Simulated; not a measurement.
# CClCuO: levels of theory

Aim: for CClCuO, compare levels of theory; the runs are relaxing the atoms and harmonic vibrations.

Computed with an electronic-structure code (DFT PBE, Gaussian basis def2-SVP, and further levels as typed in the inputs, unless a step's input says otherwise).

## 1. The system as given

Bond lengths: O1–C2 1.130 Å, C2–Cu3 1.780 Å, Cu3–Cl4 2.050 Å. Angles: O1–C2–Cu3 180.0°, C2–Cu3–Cl4 180.0°.

Structure file:

```xyz
4

O     0.0000    0.0000    0.0000
C     0.0000    0.0000    1.1300
Cu    0.0000    0.0000    2.9100
Cl    0.0000    0.0000    4.9600
```

## 2. Relaxing the atoms: CClCuO

Contents of input.yaml:

```yaml
relax:
  f_tol: 0.001
  max_steps: 200
crystal:
  periodic: [false, false, false]
  atoms:
    - { symbol: O, position_ang: [0.0, 0.0, 0.0] }
    - { symbol: C, position_ang: [0.0, 0.0, 1.13] }
    - { symbol: Cu, position_ang: [0.0, 0.0, 2.91] }
    - { symbol: Cl, position_ang: [0.0, 0.0, 4.96] }
basis:
  gaussian: { orbitals: def2-SVP }
hamiltonian:
  xc: pbe
```

The run is started by

```
> dft run input.yaml --threads 8 --pin off --max-ram 12288MiB --backend cpu --events-out ev --progress --plain --runs-dir out
```

What it wrote (excerpt; [...] marks lines left out):

```text
Warning: RAYON_NUM_THREADS=8 ignored (pool sized by the plan → 8); use --threads N
[...]
Functional definition: PBE
[...]
880 factors; their error is unknown
[...]
mean field -60221.52395979 eV, -2213.1001859072 hartree, gradient 2.2e-5 eV, S^2 0.000000; 0 other end points of the search recorded, 0 dependent functions left out
[...]
reference -60221.52401279 eV, -2213.1001878551 hartree; 30, 30 occupied and 47, 47 virtual orbitals, 880 factors
relax step   1: F+E_penalty+E_count = -60221.52395979 eV  Δ(F+E_penalty+E_count) = +0.000e0 eV  max|allowed force component| = 2.330e0 eV/Å  Δτ_max = 0.0000 Å  (28 SCF iters, accepted)
[...]
relax step   4: F+E_penalty+E_count = -60221.55694119 eV  Δ(F+E_penalty+E_count) = -2.086e-5 eV  max|allowed force component| = 9.063e-3 eV/Å  Δτ_max = 0.0010 Å  (21 SCF iters, accepted)
[...]
relax step   5: F+E_penalty+E_count = -60221.55694265 eV  Δ(F+E_penalty+E_count) = -1.467e-6 eV  max|allowed force component| = 1.632e-4 eV/Å  Δτ_max = 0.0002 Å  (20 SCF iters, accepted)
880 factors; their error is unknown
mean field -60221.55694265 eV, -2213.1013980051 hartree, gradient 2.9e-5 eV, S^2 0.000000; 1 other end points of the search recorded, 0 dependent functions left out
[...]
reference -60221.55699567 eV, -2213.1013999535 hartree; 30, 30 occupied and 47, 47 virtual orbitals, 880 factors
Total energy: -60221.55699567 eV, -2213.1013999535 hartree
Atom 0 at    -0.000000    -0.000000    -0.026279 Å, force    -0.000000    -0.000000     0.000163 eV/Å
Atom 1 at     0.000000     0.000000     1.122937 Å, force     0.000000    -0.000000    -0.000162 eV/Å
Atom 2 at     0.000000     0.000000     2.908491 Å, force     0.000000     0.000000    -0.000163 eV/Å
Atom 3 at    -0.000000    -0.000000     4.994852 Å, force    -0.000000    -0.000000     0.000162 eV/Å
Dipole moment:    -0.000000    -0.000000    -0.769150 e Å
```

It took 2.7 s on 8 threads of Intel Xeon Platinum 8488C (Sapphire Rapids), shared host; peak memory 0.17 GiB.

Relaxation path:

```
step  energy from step 1 (eV)  largest force component (eV/Å)
   1                   0.0000                          2.3301
   2                  -0.0328                          0.0532
   3                  -0.0330                          0.0285
   4                  -0.0330                          0.0091
   5                  -0.0330                          0.0002
```

Step 1 is the start.

Before: Bond lengths: O1–C2 1.130 Å, C2–Cu3 1.780 Å, Cu3–Cl4 2.050 Å. Angles: O1–C2–Cu3 180.0°, C2–Cu3–Cl4 180.0°.

After: Bond lengths: O1–C2 1.149 Å, C2–Cu3 1.786 Å, Cu3–Cl4 2.086 Å. Angles: O1–C2–Cu3 180.0°, C2–Cu3–Cl4 180.0°.

## 3. Harmonic vibrations

It takes the final geometry of step 2.

Contents of input.yaml:

```yaml
crystal:
  periodic: [false, false, false]
  atoms:
    - { symbol: O, position_ang: [0.0, 0.0, -0.02627946] }
    - { symbol: C, position_ang: [0.0, 0.0, 1.12293704] }
    - { symbol: Cu, position_ang: [0.0, 0.0, 2.90849074] }
    - { symbol: Cl, position_ang: [0.0, 0.0, 4.99485168] }
basis:
  gaussian: { orbitals: def2-SVP }
hamiltonian:
  xc: pbe
phonons: {}
```

The run is started by

```
> dft run input.yaml --threads 8 --pin off --max-ram 12288MiB --backend cpu --events-out ev --progress --plain --runs-dir out
```

What it wrote (excerpt; [...] marks lines left out):

```text
Warning: RAYON_NUM_THREADS=8 ignored (pool sized by the plan → 8); use --threads N
[...]
[... 1 set-up line as earlier in the session ...]
[...]
880 factors; their error is unknown
[...]
mean field -60221.55694265 eV, -2213.1013980051 hartree, gradient 4.7e-6 eV, S^2 0.000000; 0 other end points of the search recorded, 0 dependent functions left out
[...]
reference -60221.55699567 eV, -2213.1013999535 hartree; 30, 30 occupied and 47, 47 virtual orbitals, 880 factors
[...]
880 factors; their error is unknown
mean field -60221.55693876 eV, -2213.1013978619 hartree, gradient 1.4e-6 eV, S^2 0.000000; 0 other end points of the search recorded, 0 dependent functions left out
[...]
reference -60221.55699178 eV, -2213.1013998103 hartree; 30, 30 occupied and 47, 47 virtual orbitals, 880 factors
[...]
880 factors; their error is unknown
[...]
reference -60221.55694905 eV, -2213.1013982401 hartree; 30, 30 occupied and 47, 47 virtual orbitals, 880 factors
[...]
880 factors; their error is unknown
mean field -60221.55689480 eV, -2213.1013962464 hartree, gradient 1.8e-6 eV, S^2 0.000000; 0 other end points of the search recorded, 0 dependent functions left out
[...]
reference -60221.55694784 eV, -2213.1013981958 hartree; 30, 30 occupied and 47, 47 virtual orbitals, 880 factors
Total energy: -60221.55699567 eV, -2213.1013999535 hartree
Atom 0 at     0.000000     0.000000    -0.026279 Å, force    -0.000000    -0.000000     0.000163 eV/Å
Atom 1 at     0.000000     0.000000     1.122937 Å, force     0.000000    -0.000000    -0.000162 eV/Å
Atom 2 at     0.000000     0.000000     2.908491 Å, force     0.000000     0.000000    -0.000163 eV/Å
Atom 3 at     0.000000     0.000000     4.994852 Å, force    -0.000000    -0.000000     0.000162 eV/Å
Dipole moment:    -0.000000     0.000000    -0.769150 e Å
Vibrations: 74.95 74.95 364.88 374.33 374.33 510.62 2136.55 cm⁻¹, zero-point energy 0.242426 eV
```

Run time: 7 s. Hardware: 8 threads of Intel Xeon Platinum 8488C (Sapphire Rapids), shared host; peak memory 0.14 GiB.

Harmonic frequencies from the force constants, with rigid motions projected out (i: imaginary):

```tsv
mode	cm⁻¹
1	75
2	75
3	366
4	375
5	375
6	512
7	2137
```

## 4. Relaxing the atoms: Hartree-Fock, Gaussian basis def2-TZVPP

Contents of input.yaml:

```yaml
relax:
  f_tol: 0.001
  max_steps: 200
crystal:
  periodic: [false, false, false]
  atoms:
    - { symbol: O, position_ang: [0.0, 0.0, 0.0] }
    - { symbol: C, position_ang: [0.0, 0.0, 1.13] }
    - { symbol: Cu, position_ang: [0.0, 0.0, 2.91] }
    - { symbol: Cl, position_ang: [0.0, 0.0, 4.96] }
basis:
  gaussian: { orbitals: def2-TZVPP }
hamiltonian:
  xc: hf
```

The run is started by

```
> dft run input.yaml --threads 8 --pin off --max-ram 12288MiB --backend cpu --events-out ev --progress --plain --runs-dir out
```

What it wrote (excerpt; [...] marks lines left out):

```text
Warning: RAYON_NUM_THREADS=8 ignored (pool sized by the plan → 8); use --threads N
[...]
Functional definition: HF
[...]
1496 factors; their error is unknown
[...]
mean field -60172.20500857 eV, -2211.2877478796 hartree, gradient 2.2e-5 eV, S^2 0.000000; 0 other end points of the search recorded, 0 dependent functions left out
[...]
reference -60172.20500857 eV, -2211.2877478796 hartree; 30, 30 occupied and 138, 138 virtual orbitals, 1496 factors
relax step   1: F+E_penalty+E_count = -60172.20500857 eV  Δ(F+E_penalty+E_count) = +0.000e0 eV  max|allowed force component| = 7.123e0 eV/Å  Δτ_max = 0.0000 Å  (41 SCF iters, accepted)
[...]
relax step   7: F+E_penalty+E_count = -60172.63617594 eV  Δ(F+E_penalty+E_count) = -3.950e-6 eV  max|allowed force component| = 4.010e-3 eV/Å  Δτ_max = 0.0002 Å  (37 SCF iters, accepted)
[...]
relax step   8: F+E_penalty+E_count = -60172.63617599 eV  Δ(F+E_penalty+E_count) = -5.332e-8 eV  max|allowed force component| = 2.340e-4 eV/Å  Δτ_max = 0.0000 Å  (37 SCF iters, accepted)
1496 factors; their error is unknown
mean field -60172.63617599 eV, -2211.3035929900 hartree, gradient 1.4e-5 eV, S^2 0.000000; 1 other end points of the search recorded, 0 dependent functions left out
[...]
reference -60172.63617599 eV, -2211.3035929900 hartree; 30, 30 occupied and 138, 138 virtual orbitals, 1496 factors
Total energy: -60172.63617599 eV, -2211.3035929900 hartree
Atom 0 at    -0.000000     0.000000    -0.140241 Å, force     0.000000    -0.000000     0.000234 eV/Å
Atom 1 at     0.000000    -0.000000     0.955244 Å, force    -0.000000     0.000000    -0.000221 eV/Å
Atom 2 at     0.000000    -0.000000     3.011370 Å, force     0.000000    -0.000000    -0.000067 eV/Å
Atom 3 at    -0.000000     0.000000     5.173627 Å, force    -0.000000     0.000000     0.000054 eV/Å
Dipole moment:     0.000000     0.000000    -1.551132 e Å
```

It took 12 s on 8 threads of Intel Xeon Platinum 8488C (Sapphire Rapids), shared host; peak memory 0.47 GiB.

The steps of the relaxation:

```csv
step,E - E(step 1) (eV),largest force component (eV/Å)
1,0.0000,7.1234
2,-0.2698,1.5060
3,-0.4040,0.5385
4,-0.4288,0.1399
5,-0.4311,0.0127
6,-0.4312,0.0336
7,-0.4312,0.0040
8,-0.4312,0.0002
```

Step 1 is the start.

Before: Bond lengths: O1–C2 1.130 Å, C2–Cu3 1.780 Å, Cu3–Cl4 2.050 Å. Angles: O1–C2–Cu3 180.0°, C2–Cu3–Cl4 180.0°.

After: Bond lengths: O1–C2 1.095 Å, C2–Cu3 2.056 Å, Cu3–Cl4 2.162 Å. Angles: O1–C2–Cu3 180.0°, C2–Cu3–Cl4 180.0°.

## 5. Harmonic vibrations

It takes the final geometry of step 4.

Contents of input.yaml:

```yaml
crystal:
  periodic: [false, false, false]
  atoms:
    - { symbol: O, position_ang: [0.0, 0.0, -0.14024091] }
    - { symbol: C, position_ang: [0.0, 0.0, 0.95524363] }
    - { symbol: Cu, position_ang: [0.0, 0.0, 3.01136985] }
    - { symbol: Cl, position_ang: [0.0, 0.0, 5.17362743] }
basis:
  gaussian: { orbitals: def2-TZVPP }
hamiltonian:
  xc: hf
phonons: {}
```

The run is started by

```
> dft run input.yaml --threads 8 --pin off --max-ram 12288MiB --backend cpu --events-out ev --progress --plain --runs-dir out
```

What it wrote (excerpt; [...] marks lines left out):

```text
Warning: RAYON_NUM_THREADS=8 ignored (pool sized by the plan → 8); use --threads N
[...]
[... 1 set-up line as earlier in the session ...]
[...]
1496 factors; their error is unknown
[...]
mean field -60172.63617599 eV, -2211.3035929900 hartree, gradient 2.3e-5 eV, S^2 0.000000; 0 other end points of the search recorded, 0 dependent functions left out
[...]
reference -60172.63617599 eV, -2211.3035929900 hartree; 30, 30 occupied and 138, 138 virtual orbitals, 1496 factors
[...]
1496 factors; their error is unknown
mean field -60172.63617306 eV, -2211.3035928821 hartree, gradient 1.1e-6 eV, S^2 0.000000; 0 other end points of the search recorded, 0 dependent functions left out
[...]
reference -60172.63617306 eV, -2211.3035928821 hartree; 30, 30 occupied and 138, 138 virtual orbitals, 1496 factors
[...]
1496 factors; their error is unknown
[...]
reference -60172.63614181 eV, -2211.3035917339 hartree; 30, 30 occupied and 138, 138 virtual orbitals, 1496 factors
[...]
1496 factors; their error is unknown
mean field -60172.63614130 eV, -2211.3035917150 hartree, gradient 1.1e-6 eV, S^2 0.000000; 0 other end points of the search recorded, 0 dependent functions left out
[...]
reference -60172.63614130 eV, -2211.3035917150 hartree; 30, 30 occupied and 138, 138 virtual orbitals, 1496 factors
Total energy: -60172.63617599 eV, -2211.3035929900 hartree
Atom 0 at     0.000000     0.000000    -0.140241 Å, force     0.000000     0.000000     0.000235 eV/Å
Atom 1 at     0.000000     0.000000     0.955244 Å, force    -0.000000    -0.000000    -0.000222 eV/Å
Atom 2 at     0.000000     0.000000     3.011370 Å, force     0.000000     0.000000    -0.000067 eV/Å
Atom 3 at     0.000000     0.000000     5.173627 Å, force    -0.000000     0.000000     0.000054 eV/Å
Dipole moment:     0.000000     0.000000    -1.551132 e Å
Vibrations: 55.47 55.47 211.26 280.88 280.88 380.33 2499.75 cm⁻¹, zero-point energy 0.233341 eV
```

Run time: 25 s. Hardware: 8 threads of Intel Xeon Platinum 8488C (Sapphire Rapids), shared host; peak memory 0.46 GiB.

Harmonic frequencies from the force constants, with rigid motions projected out (i: imaginary):

```tsv
mode	cm⁻¹
1	56
2	56
3	212
4	281
5	281
6	383
7	2501
```

## 6. Relaxing the atoms: PBE, Gaussian basis def2-TZVPP

Contents of input.yaml:

```yaml
relax:
  f_tol: 0.001
  max_steps: 200
crystal:
  periodic: [false, false, false]
  atoms:
    - { symbol: O, position_ang: [0.0, 0.0, 0.0] }
    - { symbol: C, position_ang: [0.0, 0.0, 1.13] }
    - { symbol: Cu, position_ang: [0.0, 0.0, 2.91] }
    - { symbol: Cl, position_ang: [0.0, 0.0, 4.96] }
basis:
  gaussian: { orbitals: def2-TZVPP }
hamiltonian:
  xc: pbe
```

The run is started by

```
> dft run input.yaml --threads 8 --pin off --max-ram 12288MiB --backend cpu --events-out ev --progress --plain --runs-dir out
```

What it wrote (excerpt; [...] marks lines left out):

```text
Warning: RAYON_NUM_THREADS=8 ignored (pool sized by the plan → 8); use --threads N
[...]
[... 1 set-up line as earlier in the session ...]
[...]
1130 factors; their error is unknown
[...]
mean field -60236.54509901 eV, -2213.6522025921 hartree, gradient 3.9e-5 eV, S^2 0.000000; 0 other end points of the search recorded, 0 dependent functions left out
[...]
reference -60236.54514252 eV, -2213.6522041909 hartree; 30, 30 occupied and 138, 138 virtual orbitals, 1130 factors
relax step   1: F+E_penalty+E_count = -60236.54509901 eV  Δ(F+E_penalty+E_count) = +0.000e0 eV  max|allowed force component| = 1.548e0 eV/Å  Δτ_max = 0.0000 Å  (30 SCF iters, accepted)
[...]
relax step   4: F+E_penalty+E_count = -60236.55861766 eV  Δ(F+E_penalty+E_count) = -7.313e-6 eV  max|allowed force component| = 8.005e-3 eV/Å  Δτ_max = 0.0005 Å  (23 SCF iters, accepted)
[...]
relax step   5: F+E_penalty+E_count = -60236.55861858 eV  Δ(F+E_penalty+E_count) = -9.183e-7 eV  max|allowed force component| = 1.145e-4 eV/Å  Δτ_max = 0.0002 Å  (23 SCF iters, accepted)
1130 factors; their error is unknown
[...]
mean field -60236.55861858 eV, -2213.6526994269 hartree, gradient 1.4e-5 eV, S^2 0.000000; 1 other end points of the search recorded, 0 dependent functions left out
[...]
reference -60236.55866205 eV, -2213.6527010243 hartree; 30, 30 occupied and 138, 138 virtual orbitals, 1130 factors
Total energy: -60236.55866205 eV, -2213.6527010243 hartree
Atom 0 at    -0.000000    -0.000000    -0.016969 Å, force     0.000000    -0.000000     0.000079 eV/Å
Atom 1 at     0.000000     0.000000     1.126339 Å, force     0.000000    -0.000000    -0.000114 eV/Å
Atom 2 at     0.000000     0.000000     2.910317 Å, force    -0.000000     0.000000     0.000112 eV/Å
Atom 3 at    -0.000000    -0.000000     4.980313 Å, force     0.000000    -0.000000    -0.000076 eV/Å
Dipole moment:     0.000000     0.000000    -0.767072 e Å
```

Run time: 5.2 s. Hardware: 8 threads of Intel Xeon Platinum 8488C (Sapphire Rapids), shared host; peak memory 0.24 GiB.

Step by step:

```csv
step,energy from step 1 (eV),largest force component (eV/Å)
1,0.0000,1.5485
2,-0.0134,0.0820
3,-0.0135,0.0170
4,-0.0135,0.0080
5,-0.0135,0.0001
```

Step 1 is the start.

Before: Bond lengths: O1–C2 1.130 Å, C2–Cu3 1.780 Å, Cu3–Cl4 2.050 Å. Angles: O1–C2–Cu3 180.0°, C2–Cu3–Cl4 180.0°.

After: Bond lengths: O1–C2 1.143 Å, C2–Cu3 1.784 Å, Cu3–Cl4 2.070 Å. Angles: O1–C2–Cu3 180.0°, C2–Cu3–Cl4 180.0°.

## 7. Harmonic vibrations

It takes the final geometry of step 6.

Contents of input.yaml:

```yaml
crystal:
  periodic: [false, false, false]
  atoms:
    - { symbol: O, position_ang: [0.0, 0.0, -0.01696887] }
    - { symbol: C, position_ang: [0.0, 0.0, 1.12633898] }
    - { symbol: Cu, position_ang: [0.0, 0.0, 2.91031658] }
    - { symbol: Cl, position_ang: [0.0, 0.0, 4.9803133] }
basis:
  gaussian: { orbitals: def2-TZVPP }
hamiltonian:
  xc: pbe
phonons: {}
```

The run is started by

```
> dft run input.yaml --threads 8 --pin off --max-ram 12288MiB --backend cpu --events-out ev --progress --plain --runs-dir out
```

What it wrote (excerpt; [...] marks lines left out):

```text
Warning: RAYON_NUM_THREADS=8 ignored (pool sized by the plan → 8); use --threads N
[...]
[... 1 set-up line as earlier in the session ...]
[...]
1130 factors; their error is unknown
[...]
mean field -60236.55861858 eV, -2213.6526994269 hartree, gradient 4.0e-5 eV, S^2 0.000000; 0 other end points of the search recorded, 0 dependent functions left out
[...]
reference -60236.55866205 eV, -2213.6527010243 hartree; 30, 30 occupied and 138, 138 virtual orbitals, 1130 factors
[...]
1130 factors; their error is unknown
mean field -60236.55861436 eV, -2213.6526992719 hartree, gradient 1.2e-6 eV, S^2 0.000000; 0 other end points of the search recorded, 0 dependent functions left out
[...]
reference -60236.55865783 eV, -2213.6527008693 hartree; 30, 30 occupied and 138, 138 virtual orbitals, 1130 factors
[...]
1130 factors; their error is unknown
[...]
reference -60236.55861518 eV, -2213.6526993021 hartree; 30, 30 occupied and 138, 138 virtual orbitals, 1130 factors
[...]
1130 factors; their error is unknown
mean field -60236.55857180 eV, -2213.6526977077 hartree, gradient 1.4e-6 eV, S^2 0.000000; 0 other end points of the search recorded, 0 dependent functions left out
[...]
reference -60236.55861527 eV, -2213.6526993052 hartree; 30, 30 occupied and 138, 138 virtual orbitals, 1130 factors
Total energy: -60236.55866205 eV, -2213.6527010243 hartree
Atom 0 at     0.000000     0.000000    -0.016969 Å, force     0.000000    -0.000000     0.000082 eV/Å
Atom 1 at     0.000000     0.000000     1.126339 Å, force     0.000000    -0.000000    -0.000119 eV/Å
Atom 2 at     0.000000     0.000000     2.910317 Å, force    -0.000000     0.000000     0.000115 eV/Å
Atom 3 at     0.000000     0.000000     4.980313 Å, force     0.000000    -0.000000    -0.000077 eV/Å
Dipole moment:    -0.000000     0.000000    -0.767073 e Å
Vibrations: 75.93 75.93 368.55 386.31 386.31 519.01 2113.02 cm⁻¹, zero-point energy 0.243322 eV
```

It took 15 s on 8 threads of Intel Xeon Platinum 8488C (Sapphire Rapids), shared host; peak memory 0.24 GiB.

Harmonic frequencies from the force constants, with rigid motions projected out (i: imaginary):

```tsv
mode	cm⁻¹
1	76
2	76
3	370
4	387
5	387
6	521
7	2114
```

## 8. Relaxing the atoms: r2SCAN, Gaussian basis def2-TZVPP

Contents of input.yaml:

```yaml
relax:
  f_tol: 0.001
  max_steps: 200
crystal:
  periodic: [false, false, false]
  atoms:
    - { symbol: O, position_ang: [0.0, 0.0, 0.0] }
    - { symbol: C, position_ang: [0.0, 0.0, 1.13] }
    - { symbol: Cu, position_ang: [0.0, 0.0, 2.91] }
    - { symbol: Cl, position_ang: [0.0, 0.0, 4.96] }
basis:
  gaussian: { orbitals: def2-TZVPP }
hamiltonian:
  xc: r2scan
```

The run is started by

```
> dft run input.yaml --threads 8 --pin off --max-ram 12288MiB --backend cpu --events-out ev --progress --plain --runs-dir out
```

What it wrote (excerpt; [...] marks lines left out):

```text
Warning: RAYON_NUM_THREADS=8 ignored (pool sized by the plan → 8); use --threads N
[...]
Functional definition: r2SCAN
[...]
1130 factors; their error is unknown
[...]
mean field -60248.83360957 eV, -2214.1037970257 hartree, gradient 8.2e-6 eV, S^2 0.000000; 0 other end points of the search recorded, 0 dependent functions left out
[...]
reference -60248.83362313 eV, -2214.1037975238 hartree; 30, 30 occupied and 138, 138 virtual orbitals, 1130 factors
relax step   1: F+E_penalty+E_count = -60248.83360957 eV  Δ(F+E_penalty+E_count) = +0.000e0 eV  max|allowed force component| = 5.768e-1 eV/Å  Δτ_max = 0.0000 Å  (33 SCF iters, accepted)
[...]
relax step   3: F+E_penalty+E_count = -60248.83572924 eV  Δ(F+E_penalty+E_count) = -2.992e-4 eV  max|allowed force component| = 1.371e-2 eV/Å  Δτ_max = 0.0027 Å  (38 SCF iters, accepted)
[...]
relax step   4: F+E_penalty+E_count = -60248.83573757 eV  Δ(F+E_penalty+E_count) = -8.323e-6 eV  max|allowed force component| = 2.728e-4 eV/Å  Δτ_max = 0.0006 Å  (38 SCF iters, accepted)
1130 factors; their error is unknown
[...]
mean field -60248.83573757 eV, -2214.1038752280 hartree, gradient 3.2e-5 eV, S^2 0.000000; 1 other end points of the search recorded, 0 dependent functions left out
[...]
reference -60248.83575112 eV, -2214.1038757260 hartree; 30, 30 occupied and 138, 138 virtual orbitals, 1130 factors
Total energy: -60248.83575112 eV, -2214.1038757260 hartree
Atom 0 at    -0.000000     0.000000    -0.000851 Å, force    -0.000000     0.000000     0.000055 eV/Å
Atom 1 at     0.000000    -0.000000     1.133033 Å, force    -0.000000    -0.000000    -0.000128 eV/Å
Atom 2 at     0.000000    -0.000000     2.904271 Å, force     0.000000     0.000000     0.000273 eV/Å
Atom 3 at    -0.000000     0.000000     4.963547 Å, force    -0.000000    -0.000000    -0.000200 eV/Å
Dipole moment:    -0.000000    -0.000000    -0.810573 e Å
```

Run time: 7.1 s. Hardware: 8 threads of Intel Xeon Platinum 8488C (Sapphire Rapids), shared host; peak memory 0.28 GiB.

Relaxation path:

| step | E - E(step 1) (eV) | largest force component (eV/Å) |
| --- | --- | --- |
| 1 | 0.0000 | 0.5768 |
| 2 | -0.0018 | 0.1200 |
| 3 | -0.0021 | 0.0137 |
| 4 | -0.0021 | 0.0003 |

Step 1 is the start.

Before: Bond lengths: O1–C2 1.130 Å, C2–Cu3 1.780 Å, Cu3–Cl4 2.050 Å. Angles: O1–C2–Cu3 180.0°, C2–Cu3–Cl4 180.0°.

After: Bond lengths: O1–C2 1.134 Å, C2–Cu3 1.771 Å, Cu3–Cl4 2.059 Å. Angles: O1–C2–Cu3 180.0°, C2–Cu3–Cl4 180.0°.

(Continued in part 2 of 2.)
